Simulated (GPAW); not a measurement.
Runs of GPAW 26.7.0 on DyAgB4F16. The typed cell holds 22 atoms: a = 5.407 Å, b = 6.876 Å, c = 9.519 Å, α = 80.98°, β = 87.30°, γ = 90.07°. The cell was built by a generator and needn't be a form met in nature.

```csv
task,level,potentials or basis,U,band path,band points,gap on the mesh (eV),pressure (GPa),moment (μB),largest force (eV/Å)
band structure,PBE+U,"GPAW PAW data sets (gpaw-data 1.2.1), pw",Dy f U = 4 eV,"XGY,LGZ,NGM,RG",100,1.61,-0.6,5.00,0.30
single point,PBE,"GPAW PAW data sets (gpaw-data 1.2.1), pw",-,-,-,0.09,-0.6,4.98,0.34
band structure,LDA,"the program's PAW data sets (release 1.2.1) made for this functional, pw",-,"XGY,LGZ,NGM,RG",80,(a),(b),4.98,0.71
band structure,PBE,"GPAW PAW data sets (gpaw-data 1.2.1), pw",-,"XGY,LGZ,NGM,RG",80,0.09,-0.6,4.98,0.34
```

Alike in all rows: spin collinear, ferromagnetic start; cell as given; k mesh 4 × 3 × 2; cutoff (eV) 800; smearing fermi-dirac 0.05 eV.

Estimate the missing entries.

(a) 0.22; (b) -5.9.

Caveats: one-centre terms of the f shell are cut off; the magnetic or orbital state may not be the lowest; spin-orbit coupling is left out, which moves the levels of the heavy elements; without U or exact exchange the f levels are misplaced, which can close gaps and shift moments and volumes (some runs); an odd mesh through Γ misses points on the zone boundary, where band edges often lie (some runs).

A k mesh can miss the band edges, and the runs leave out spin-orbit coupling on Ag, Dy.

Wall time of the runs with 22 atoms in the input: PBE single point, 25 min; PBE band structure, 29 min; PBE+U band structure, 34 min; LDA band structure, 57 min. They ran on 4 MPI ranks of various AMD EPYC and Intel Xeon processors. The times give a sense of scale, and aren't a controlled comparison. The hosts were shared, so the times are rough.
